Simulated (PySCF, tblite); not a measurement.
# C₄H₃F₇O: changes of charge

What do calculations give for the changes of charge of C₄H₃F₇O (`OCC(F)(F)C(F)(F)C(F)(F)F`)?

Programs: tblite 0.8.0 and PySCF 2.14.0, with routines of our own; each step states its level. All values are computed. Atoms count from 0.

## Step 1: The system as given

15 atoms, charge 0, multiplicity 1; geometry from: start built from the parent or by distance geometry.

## Step 2: Optimising the geometry with GFN2-xTB

Job settings and geometry (Å):

```
{"job": {"kind": "relax", "xc": "GFN2-xTB", "basis": "xTB"}, "charge": 0, "multiplicity": 1}
O      2.628200    -0.792200    -0.113900
C      1.210400    -0.645700    -0.458700
C      0.567200     0.450700     0.376500
F      0.578000     0.151400     1.673500
F      1.340700     1.565200     0.260400
C     -0.873500     0.797600    -0.072400
F     -1.305100     1.897700     0.616900
F     -0.849100     1.179100    -1.374000
C     -1.799000    -0.371900     0.150700
F     -3.087200    -0.049600    -0.194800
F     -1.466400    -1.442900    -0.604500
F     -1.852800    -0.782700     1.438600
H      2.968200     0.115900     0.008300
H      1.171400    -0.446500    -1.516700
H      0.760200    -1.610200    -0.233500
```

On the command line:

```console
OMP_NUM_THREADS=1 python redox_run.py task.json out
```

The driver reads the jobs from task.json and runs them one after another.

What it wrote:

```text
step      E/eV     max force
  0   -1285.86732    2.436
  1   -1286.06750    0.720
  2   -1286.08569    0.304
  3   -1286.09373    0.323
  4   -1286.10283    0.185
  5   -1286.10585    0.149
  6   -1286.10969    0.150
  7   -1286.11265    0.175
  8   -1286.11545    0.154
  9   -1286.11787    0.127
 10   -1286.12079    0.158
 11   -1286.12444    0.251
 12   -1286.12801    0.234
 13   -1286.13040    0.121
 14   -1286.13187    0.102
 15   -1286.13298    0.102
 16   -1286.13380    0.118
 17   -1286.13435    0.084
 18   -1286.13472    0.044
 19   -1286.13502    0.044
 20   -1286.13526    0.043
 21   -1286.13544    0.036
 22   -1286.13559    0.035
 23   -1286.13575    0.039
 24   -1286.13591    0.045
 25   -1286.13605    0.033
 26   -1286.13616    0.029
 27   -1286.13626    0.027
 28   -1286.13637    0.033
 29   -1286.13652    0.040
 30   -1286.13669    0.034
 31   -1286.13687    0.032
 32   -1286.13704    0.030
 33   -1286.13718    0.028
 34   -1286.13729    0.023
 35   -1286.13737    0.022
 36   -1286.13743    0.019
 37   -1286.13747    0.017
 38   -1286.13750    0.016
 39   -1286.13754    0.013
 40   -1286.13758    0.015
 41   -1286.13762    0.016
 42   -1286.13766    0.016
 43   -1286.13772    0.019
 44   -1286.13780    0.025
 45   -1286.13788    0.026
 46   -1286.13796    0.021
 47   -1286.13803    0.019
 48   -1286.13810    0.020
 49   -1286.13819    0.022
 50   -1286.13828    0.024
 51   -1286.13839    0.027
 52   -1286.13850    0.029
 53   -1286.13860    0.025
 54   -1286.13869    0.025
 55   -1286.13879    0.034
 56   -1286.13893    0.046
 57   -1286.13915    0.054
 58   -1286.13951    0.053
 59   -1286.13990    0.068
 60   -1286.14020    0.069
 61   -1286.14045    0.056
 62   -1286.14064    0.060
 63   -1286.14085    0.043
 64   -1286.14111    0.054
 65   -1286.14139    0.065
 66   -1286.14171    0.068
 67   -1286.14218    0.060
 68   -1286.14270    0.046
 69   -1286.14314    0.048
 70   -1286.14313    0.151
 71   -1286.14367    0.096
 72   -1286.14419    0.065
 73   -1286.14466    0.055
 74   -1286.14622    0.063
 75   -1286.14662    0.055
 76   -1286.14720    0.059
 77   -1286.14786    0.065
 78   -1286.14826    0.069
 79   -1286.14880    0.050
 80   -1286.14940    0.056
 81   -1286.14978    0.056
 82   -1286.15023    0.055
 83   -1286.15086    0.052
 84   -1286.15130    0.056
 85   -1286.15153    0.033
 86   -1286.15166    0.032
 87   -1286.15178    0.023
 88   -1286.15190    0.024
 89   -1286.15200    0.025
 90   -1286.15208    0.026
 91   -1286.15216    0.024
 92   -1286.15224    0.019
 93   -1286.15232    0.022
 94   -1286.15241    0.024
 95   -1286.15255    0.026
 96   -1286.15281    0.041
 97   -1286.15326    0.057
 98   -1286.15389    0.080
 99   -1286.15457    0.092
100   -1286.15533    0.084
101   -1286.15623    0.084
102   -1286.15693    0.102
103   -1286.15792    0.141
104   -1286.15870    0.075
105   -1286.15927    0.139
106   -1286.15964    0.055
107   -1286.15997    0.022
108   -1286.16005    0.029
109   -1286.16014    0.026
110   -1286.16020    0.014
111   -1286.16023    0.012
112   -1286.16026    0.010
113   -1286.16028    0.009
```

Relaxation path: (not every step is listed)

```csv
step,energy from step 0 (eV),largest force (eV/Å)
0,0.0000,2.4361
1,-0.2002,0.7200
2,-0.2184,0.3043
3,-0.2264,0.3235
4,-0.2355,0.1852
5,-0.2385,0.1485
6,-0.2424,0.1496
7,-0.2453,0.1748
8,-0.2481,0.1542
18,-0.2674,0.0442
28,-0.2690,0.0334
38,-0.2702,0.0164
48,-0.2708,0.0203
58,-0.2722,0.0532
68,-0.2754,0.0464
78,-0.2809,0.0690
88,-0.2846,0.0237
98,-0.2866,0.0802
108,-0.2927,0.0287
109,-0.2928,0.0262
110,-0.2929,0.0141
111,-0.2929,0.0117
112,-0.2929,0.0100
113,-0.2930,0.0094
```

Distances of close pairs at the start and the end, largest changes first:

```csv
bond,before (Å),after (Å),change (Å)
O0–C1,1.466,1.387,-0.079
C5–C8,1.508,1.556,+0.048
C8–F9,1.372,1.328,-0.045
C8–F11,1.353,1.324,-0.029
C5–F6,1.368,1.343,-0.025
C1–H13,1.077,1.099,+0.022
C1–C2,1.521,1.542,+0.021
C2–F3,1.331,1.351,+0.020
```

The next job starts from the end point, and lists it.

## Step 3: Harmonic vibrations with GFN2-xTB

Job settings and geometry (Å):

```
{"job": {"kind": "ir", "xc": "GFN2-xTB", "basis": "xTB"}, "charge": 0, "multiplicity": 1}
O      2.629024    -0.805909    -0.122507
C      1.372888    -0.500821    -0.625410
C      0.569254     0.357566     0.372172
F      0.481743    -0.251426     1.575095
F      1.239127     1.515903     0.597126
C     -0.867560     0.711558    -0.111729
F     -1.242757     1.917045     0.346602
F     -0.892649     0.786845    -1.462048
C     -1.931244    -0.336840     0.326324
F     -3.070303    -0.143004    -0.327312
F     -1.511058    -1.572814     0.046164
F     -2.184315    -0.267305     1.623861
H      3.120322     0.003655     0.071217
H      1.423080     0.051866    -1.574124
H      0.855621    -1.450340    -0.779254
```

What it wrote:

```text
mode    cm-1     km/mol
  1      39.7      2.13
  2      49.6      0.30
  3      68.7      3.63
  4     130.7      2.74
  5     151.1      2.12
  6     183.1      4.02
  7     242.3      2.56
  8     249.8     10.05
  9     287.1      7.29
 10     308.6     29.02
 11     321.5      5.73
 12     332.3     10.08
 13     373.2     60.40
 14     410.9     13.19
 15     428.0     94.07
 16     476.9     22.97
 17     506.4      6.83
 18     549.9     14.81
 19     592.8     21.01
 20     670.4     73.80
 21     745.4     22.00
 22     898.6    140.95
 23     916.9      7.44
 24    1032.9    111.34
 25    1062.6     57.33
 26    1088.4    143.92
 27    1102.6    403.65
 28    1124.7    110.72
 29    1133.3    169.54
 30    1143.2    115.35
 31    1160.0    155.78
 32    1188.8     35.25
 33    1204.5     62.87
 34    1309.5     33.04
 35    1335.3     64.29
 36    1432.2      3.40
 37    2906.4     21.14
 38    3009.1      1.81
 39    3501.3     29.53
ZPE 201.384  H(298)-E 235.764  G(298)-E 102.791 kJ/mol  S 445.99 J/(mol K)
```

Hardware: 1 thread of Arm Neoverse V2, shared host.

The strongest bands and the atoms that carry them (share of the mass-weighted mode):

```csv
cm⁻¹,km/mol,atoms
899,140.9,"C5 28 %, C2 22 %, F4 16 %"
1033,111.3,"C2 37 %, C5 24 %, C8 11 %"
1088,143.9,"C5 60 %, F7 14 %"
1103,403.6,"C8 53 %, F10 15 %"
1125,110.7,"C1 36 %, O0 26 %, C8 13 %"
1133,169.5,C8 58 %
1143,115.3,"C5 38 %, C8 25 %, C2 19 %"
1160,155.8,"C2 44 %, C8 21 %, C5 14 %"
```

## Step 4: Geometry optimisation at PBE0-D3(BJ)/def2-SVP

Settings changed since step 3:

```diff
@@ -1,2 +1,2 @@
-{"job": {"kind": "ir", "xc": "GFN2-xTB", "basis": "xTB"}, "charge": 0, "multiplicity": 1}
+{"job": {"xc": "PBE0", "basis": "def2-SVP", "d3": "d3bj", "grid": 1, "kind": "geom"}, "charge": 0, "multiplicity": 1}
 O      2.629024    -0.805909    -0.122507
```

What it wrote:

```text
step   0  E = -926.74373186  max force = 0.012304
step   1  E = -926.74560860  max force = 0.005298
step   2  E = -926.74586120  max force = 0.001382
step   3  E = -926.74591862  max force = 0.000590
step   4  E = -926.74602810  max force = 0.001607
step   5  E = -926.74620202  max force = 0.003646
step   6  E = -926.74622832  max force = 0.003075
step   7  E = -926.74636190  max force = 0.001113
step   8  E = -926.74640813  max force = 0.000526
step   9  E = -926.74642630  max force = 0.001641
step  10  E = -926.74628733  max force = 0.004228
step  11  E = -926.74645644  max force = 0.001616
step  12  E = -926.74647706  max force = 0.001063
step  13  E = -926.74648277  max force = 0.000390
optimisation converged
```

It took 4.5 min on 1 thread of Arm Neoverse V2, shared host; peak memory 0.79 GiB.

Along the way: (the energy doesn't fall at every step)

```csv
step,energy from step 0 (eV),largest force component (eV/Å)
0,0.0000,0.6327
1,-0.0511,0.2724
2,-0.0579,0.0711
3,-0.0595,0.0303
4,-0.0625,0.0826
5,-0.0672,0.1875
6,-0.0679,0.1581
7,-0.0716,0.0572
8,-0.0728,0.0270
9,-0.0733,0.0844
10,-0.0695,0.2174
11,-0.0741,0.0831
12,-0.0747,0.0547
13,-0.0749,0.0201
```

Distances of close pairs at the start and the end, largest changes first:

```csv
bond,before (Å),after (Å),change (Å)
C1–C2,1.542,1.521,-0.021
C5–C8,1.556,1.542,-0.014
C2–C5,1.557,1.543,-0.014
C5–F7,1.353,1.343,-0.009
C2–F3,1.351,1.343,-0.008
C1–H13,1.099,1.106,+0.007
C1–H14,1.092,1.098,+0.006
C5–F6,1.343,1.337,-0.006
```

The next job starts from the end point, and lists it.

```csv
at the end point,value
point group (found at 0.08 Å tolerance),C1
"rotational constants (GHz, main isotopes)","1.461, 0.739, 0.684"
dipole moment (D),1.33
```

## Step 5: Single point (C4H3F7O): wB97X-D3(BJ)/ma-def2-SVP

Geometry: PBE0-D3(BJ)/def2-SVP.

Job settings and geometry (Å):

```
{"job": {"kind": "sp", "xc": "wB97X", "basis": "ma-def2-SVP", "d3": "d3bj", "grid": 2}, "charge": 0, "multiplicity": 1}
O      2.597962    -0.818629    -0.311989
C      1.234005    -0.690167    -0.529245
C      0.639744     0.355391     0.402024
F      0.681745    -0.053862     1.680622
F      1.397777     1.478330     0.309146
C     -0.803672     0.803610     0.089946
F     -1.138608     1.783146     0.936746
F     -0.836351     1.282148    -1.164809
C     -1.889890    -0.285978     0.194524
F     -3.067153     0.234932    -0.106615
F     -1.631402    -1.273004    -0.664233
F     -1.936214    -0.785182     1.417523
H      2.999091     0.052664    -0.413272
H      0.976987    -0.407614    -1.567622
H      0.762896    -1.659500    -0.317370
```

What it wrote:

```text
coarse grid: 14896 points
cycle   1  E = -927.2473527306  dE =  2.498e+00  |g| = 1.491e+00  |ddm| = 4.798e+00
cycle   2  E = -927.1850787695  dE =  6.227e-02  |g| = 1.731e+00  |ddm| = 4.002e+00
cycle   3  E = -927.6639319927  dE = -4.789e-01  |g| = 9.503e-02  |ddm| = 2.294e+00
cycle   4  E = -927.6654743630  dE = -1.542e-03  |g| = 3.416e-02  |ddm| = 1.625e-01
cycle   5  E = -927.6656943398  dE = -2.200e-04  |g| = 1.304e-02  |ddm| = 6.734e-02
cycle   6  E = -927.6657232043  dE = -2.886e-05  |g| = 2.865e-03  |ddm| = 1.607e-02
cycle   7  E = -927.6657252773  dE = -2.073e-06  |g| = 6.590e-04  |ddm| = 7.817e-03
final grid: 153384 points
cycle   8  E = -927.8126896641  dE = -5.140e-05  |g| = 8.529e-03  |ddm| = 7.745e-02
cycle   9  E = -927.8126899539  dE = -2.898e-07  |g| = 8.552e-03  |ddm| = 1.322e-02
cycle  10  E = -927.8127010922  dE = -1.114e-05  |g| = 4.664e-04  |ddm| = 7.430e-03
cycle  11  E = -927.8127011348  dE = -4.260e-08  |g| = 1.728e-04  |ddm| = 8.840e-04
cycle  12  E = -927.8127011414  dE = -6.640e-09  |g| = 6.281e-05  |ddm| = 5.357e-04
converged SCF energy = -927.8127011414
```

Run time: 26 s. Hardware: 1 thread of Arm Neoverse V2, shared host; peak memory 1.1 GiB.

## Step 6: Single point (C₄H₃F₇O+ (doublet)): wB97X-D3(BJ)/ma-def2-SVP

Geometry: PBE0-D3(BJ)/def2-SVP, that of another charge or spin state.

Settings changed since step 5:

```diff
@@ -1,2 +1,2 @@
-{"job": {"kind": "sp", "xc": "wB97X", "basis": "ma-def2-SVP", "d3": "d3bj", "grid": 2}, "charge": 0, "multiplicity": 1}
+{"job": {"kind": "sp", "xc": "wB97X", "basis": "ma-def2-SVP", "d3": "d3bj", "grid": 2}, "charge": 1, "multiplicity": 2}
 O      2.597962    -0.818629    -0.311989
```

What it wrote:

```text
final grid: 153384 points
cycle   1  E = -927.2927628669  dE =  6.532e-03  |g| = 4.784e-01  |ddm| = 1.084e+00
cycle   2  E = -927.2542850639  dE =  3.848e-02  |g| = 5.725e-01  |ddm| = 9.217e-01
cycle   3  E = -927.3772220751  dE = -1.229e-01  |g| = 3.185e-02  |ddm| = 5.319e-01
cycle   4  E = -927.3778354152  dE = -6.133e-04  |g| = 1.759e-02  |ddm| = 6.707e-02
cycle   5  E = -927.3780928008  dE = -2.574e-04  |g| = 9.026e-03  |ddm| = 3.715e-02
cycle   6  E = -927.3781911059  dE = -9.831e-05  |g| = 5.589e-03  |ddm| = 1.906e-02
cycle   7  E = -927.3782917708  dE = -1.007e-04  |g| = 2.964e-03  |ddm| = 3.108e-02
cycle   8  E = -927.3783268607  dE = -3.509e-05  |g| = 1.465e-03  |ddm| = 2.205e-02
cycle   9  E = -927.3783354959  dE = -8.635e-06  |g| = 5.419e-04  |ddm| = 1.273e-02
cycle  10  E = -927.3783365916  dE = -1.096e-06  |g| = 3.404e-04  |ddm| = 3.466e-03
cycle  11  E = -927.3783370096  dE = -4.180e-07  |g| = 1.909e-04  |ddm| = 2.560e-03
cycle  12  E = -927.3783371408  dE = -1.311e-07  |g| = 1.469e-04  |ddm| = 8.473e-04
cycle  13  E = -927.3783372576  dE = -1.168e-07  |g| = 9.148e-05  |ddm| = 1.240e-03
cycle  14  E = -927.3783373264  dE = -6.885e-08  |g| = 6.865e-05  |ddm| = 7.317e-04
cycle  15  E = -927.3783373628  dE = -3.642e-08  |g| = 2.639e-05  |ddm| = 8.737e-04
cycle  16  E = -927.3783373673  dE = -4.466e-09  |g| = 1.560e-05  |ddm| = 2.825e-04
converged SCF energy = -927.3783373673
```

It took 72 s on 1 thread of Arm Neoverse V2, shared host; peak memory 1.4 GiB.

## Step 7: Relaxing the molecule with GFN2-xTB

This step treats C4H3F7O+ (doublet), labelled `[OH+]CC(F)(F)C(F)(F)C(F)(F)F` (the label fixes atoms and charge, not where charge and spin sit).

Job settings and geometry (Å):

```
{"job": {"kind": "relax", "xc": "GFN2-xTB", "basis": "xTB"}, "charge": 1, "multiplicity": 2}
O      2.614200    -0.824700    -0.317300
C      1.223300    -0.681500    -0.552300
C      0.657200     0.347800     0.405200
F      0.679300    -0.039200     1.660000
F      1.394600     1.474500     0.320500
C     -0.814700     0.801900     0.081200
F     -1.138200     1.789000     0.925700
F     -0.824900     1.291200    -1.159800
C     -1.880900    -0.292800     0.193300
F     -3.076500     0.232300    -0.101300
F     -1.638300    -1.277000    -0.671100
F     -1.944700    -0.791900     1.417400
H      2.987900     0.055000    -0.396700
H      0.984400    -0.409500    -1.576500
H      0.755400    -1.642600    -0.316900
```

What it wrote:

```text
step      E/eV     max force
  0   -1269.80337    2.500
  1   -1270.00366    0.728
  2   -1270.04170    0.497
  3   -1270.06596    0.364
  4   -1270.07936    0.241
  5   -1270.08780    0.225
  6   -1270.09638    0.274
  7   -1270.10276    0.271
  8   -1270.10838    0.218
  9   -1270.11315    0.160
 10   -1270.11727    0.153
 11   -1270.12076    0.171
 12   -1270.12413    0.165
 13   -1270.12824    0.151
 14   -1270.13317    0.176
 15   -1270.13769    0.184
 16   -1270.14104    0.170
 17   -1270.14386    0.151
 18   -1270.14765    0.159
 19   -1270.15266    0.163
 20   -1270.15685    0.137
 21   -1270.15795    0.289
 22   -1270.16011    0.146
 23   -1270.16105    0.090
 24   -1270.16255    0.062
 25   -1270.16323    0.077
 26   -1270.16406    0.074
 27   -1270.16475    0.059
 28   -1270.16531    0.050
 29   -1270.16563    0.053
 30   -1270.16589    0.051
 31   -1270.16616    0.039
 32   -1270.16642    0.035
 33   -1270.16669    0.043
 34   -1270.16698    0.055
 35   -1270.16737    0.063
 36   -1270.16791    0.062
 37   -1270.16855    0.054
 38   -1270.16919    0.068
 39   -1270.16984    0.070
 40   -1270.17068    0.078
 41   -1270.17182    0.088
 42   -1270.17319    0.088
 43   -1270.17465    0.084
 44   -1270.17626    0.088
 45   -1270.17830    0.122
 46   -1270.18101    0.168
 47   -1270.18399    0.152
 48   -1270.18697    0.159
 49   -1270.18599    0.267
 50   -1270.19239    0.340
 51   -1270.19760    0.183
 52   -1270.20567    0.132
 53   -1270.21055    0.271
 54   -1270.21064    0.520
 55   -1270.21575    0.106
 56   -1270.21683    0.209
 57   -1270.21915    0.118
 58   -1270.22138    0.104
 59   -1270.22407    0.117
 60   -1270.22615    0.106
 61   -1270.22753    0.092
 62   -1270.22878    0.081
 63   -1270.22956    0.066
 64   -1270.23009    0.064
 65   -1270.23052    0.049
 66   -1270.23084    0.042
 67   -1270.23107    0.044
 68   -1270.23128    0.037
 69   -1270.23145    0.029
 70   -1270.23158    0.029
 71   -1270.23171    0.030
 72   -1270.23186    0.033
 73   -1270.23202    0.032
 74   -1270.23220    0.037
 75   -1270.23240    0.041
 76   -1270.23265    0.046
 77   -1270.23302    0.054
 78   -1270.23357    0.064
 79   -1270.23436    0.068
 80   -1270.23528    0.095
 81   -1270.23654    0.091
 82   -1270.23773    0.112
 83   -1270.23974    0.112
 84   -1270.24124    0.110
 85   -1270.24339    0.106
 86   -1270.24478    0.143
 87   -1270.24735    0.112
 88   -1270.24956    0.137
 89   -1270.25281    0.181
 90   -1270.25842    0.220
 91   -1270.25225    0.571
 92   -1270.26771    0.429
 93   -1270.27884    0.597
 94   -1270.28795    0.406
 95   -1270.29684    0.257
 96   -1270.30981    0.233
 97   -1270.30926    0.378
 98   -1270.30795    0.458
 99   -1270.31477    0.311
100   -1270.32065    0.202
101   -1270.32325    0.260
102   -1270.32693    0.278
103   -1270.33323    0.168
104   -1270.33516    0.200
105   -1270.33743    0.170
106   -1270.34071    0.208
107   -1270.34359    0.170
108   -1270.34672    0.123
109   -1270.35157    0.219
110   -1270.35493    0.118
111   -1270.35842    0.214
112   -1270.36137    0.143
113   -1270.36290    0.117
114   -1270.36395    0.130
115   -1270.36522    0.119
116   -1270.36657    0.166
117   -1270.36766    0.103
118   -1270.36886    0.075
119   -1270.37020    0.097
120   -1270.37221    0.094
121   -1270.37433    0.124
122   -1270.37603    0.118
123   -1270.37725    0.093
124   -1270.37830    0.085
125   -1270.37904    0.053
126   -1270.37982    0.064
127   -1270.38044    0.068
128   -1270.38088    0.066
129   -1270.38117    0.043
130   -1270.38145    0.033
131   -1270.38170    0.038
132   -1270.38189    0.034
133   -1270.38203    0.029
134   -1270.38216    0.026
135   -1270.38227    0.024
136   -1270.38232    0.016
137   -1270.38236    0.014
138   -1270.38238    0.015
139   -1270.38242    0.017
140   -1270.38247    0.016
141   -1270.38251    0.012
142   -1270.38254    0.011
143   -1270.38257    0.013
144   -1270.38258    0.009
```

Hardware: 1 thread of Arm Neoverse V2, shared host.

Along the way: (not every step is listed)

```csv
step,energy from step 0 (eV),largest force (eV/Å)
0,0.0000,2.4997
1,-0.2003,0.7282
2,-0.2383,0.4973
3,-0.2626,0.3642
4,-0.2760,0.2415
5,-0.2844,0.2249
6,-0.2930,0.2744
7,-0.2994,0.2715
8,-0.3050,0.2181
21,-0.3546,0.2889
34,-0.3636,0.0545
47,-0.3806,0.1523
60,-0.4228,0.1059
73,-0.4286,0.0323
86,-0.4414,0.1426
99,-0.5114,0.3114
112,-0.5580,0.1429
125,-0.5757,0.0528
138,-0.5790,0.0153
139,-0.5790,0.0170
140,-0.5791,0.0161
141,-0.5791,0.0117
142,-0.5792,0.0108
143,-0.5792,0.0126
144,-0.5792,0.0094
```

Distances of close pairs at the start and the end, largest changes first:

```csv
bond,before (Å),after (Å),change (Å)
C1–C2,1.515,1.635,+0.119
C5–C8,1.532,1.613,+0.081
O0–C1,1.418,1.338,-0.080
C8–F9,1.339,1.310,-0.028
C2–F4,1.349,1.327,-0.022
O0–H12,0.959,0.978,+0.019
C8–F10,1.332,1.314,-0.018
C1–H13,1.086,1.100,+0.014
```

The next job starts from the end point, and lists it.

## Step 8: Infrared spectrum with GFN2-xTB

Job settings and geometry (Å):

```
{"job": {"kind": "ir", "xc": "GFN2-xTB", "basis": "xTB"}, "charge": 1, "multiplicity": 2}
O      2.762426    -0.506251    -0.411125
C      1.603628    -0.024914    -0.876565
C      0.459483    -0.271760     0.264877
F      0.392709    -1.557846     0.546483
F      0.833733     0.383055     1.356455
C     -0.906834     0.267707    -0.272563
F     -0.802166     1.569879    -0.523526
F     -1.219879    -0.351878    -1.405360
C     -2.099050     0.039548     0.790224
F     -3.187224     0.550409     0.268674
F     -2.249687    -1.248513     1.000432
F     -1.797899     0.651362     1.914475
H      3.338502     0.118336     0.073400
H      1.576953     1.055152    -1.085227
H      1.273397    -0.642021    -1.729102
```

What it wrote:

```text
mode    cm-1     km/mol
  1      25.3      2.26
  2      50.5      2.78
  3      92.6      6.36
  4      95.2      4.54
  5     165.4      7.08
  6     178.3      1.99
  7     195.4      4.49
  8     255.1      0.00
  9     278.2     17.59
 10     285.5     11.80
 11     307.4      0.48
 12     345.1     91.79
 13     347.4      0.42
 14     360.3    151.64
 15     464.7      6.33
 16     475.8     17.10
 17     494.6     47.84
 18     542.2      5.74
 19     592.4      3.44
 20     642.2     61.81
 21     694.6      3.79
 22     742.1     97.18
 23     910.1     28.76
 24     918.6     13.70
 25    1012.2    502.76
 26    1089.2    175.55
 27    1105.8    265.07
 28    1142.5     30.81
 29    1155.8     57.32
 30    1163.3    229.63
 31    1167.0    169.16
 32    1178.5    349.99
 33    1189.3    114.57
 34    1245.1     44.21
 35    1261.8    104.96
 36    1384.7      4.49
 37    2869.5    140.34
 38    2901.5     17.14
 39    3306.5    430.05
ZPE 195.182  H(298)-E 230.360  G(298)-E 93.752 kJ/mol  S 458.18 J/(mol K)
```

The strongest bands and the atoms that carry them (share of the mass-weighted mode):

```csv
cm⁻¹,km/mol,atoms
360,151.6,"H12 45 %, C1 11 %"
1012,502.8,"C8 55 %, F9 14 %, F11 14 %, F10 14 %"
1089,175.6,"H12 38 %, H14 24 %, H13 16 %, C2 11 %"
1106,265.1,"C2 33 %, C5 19 %, F4 11 %"
1163,229.6,"C8 37 %, C5 25 %, F9 11 %"
1167,169.2,"C8 42 %, C5 19 %, C2 11 %"
1178,350.0,"C2 29 %, C8 21 %"
3306,430.1,H12 94 %
```

(Part 1 of 2 ends here.)
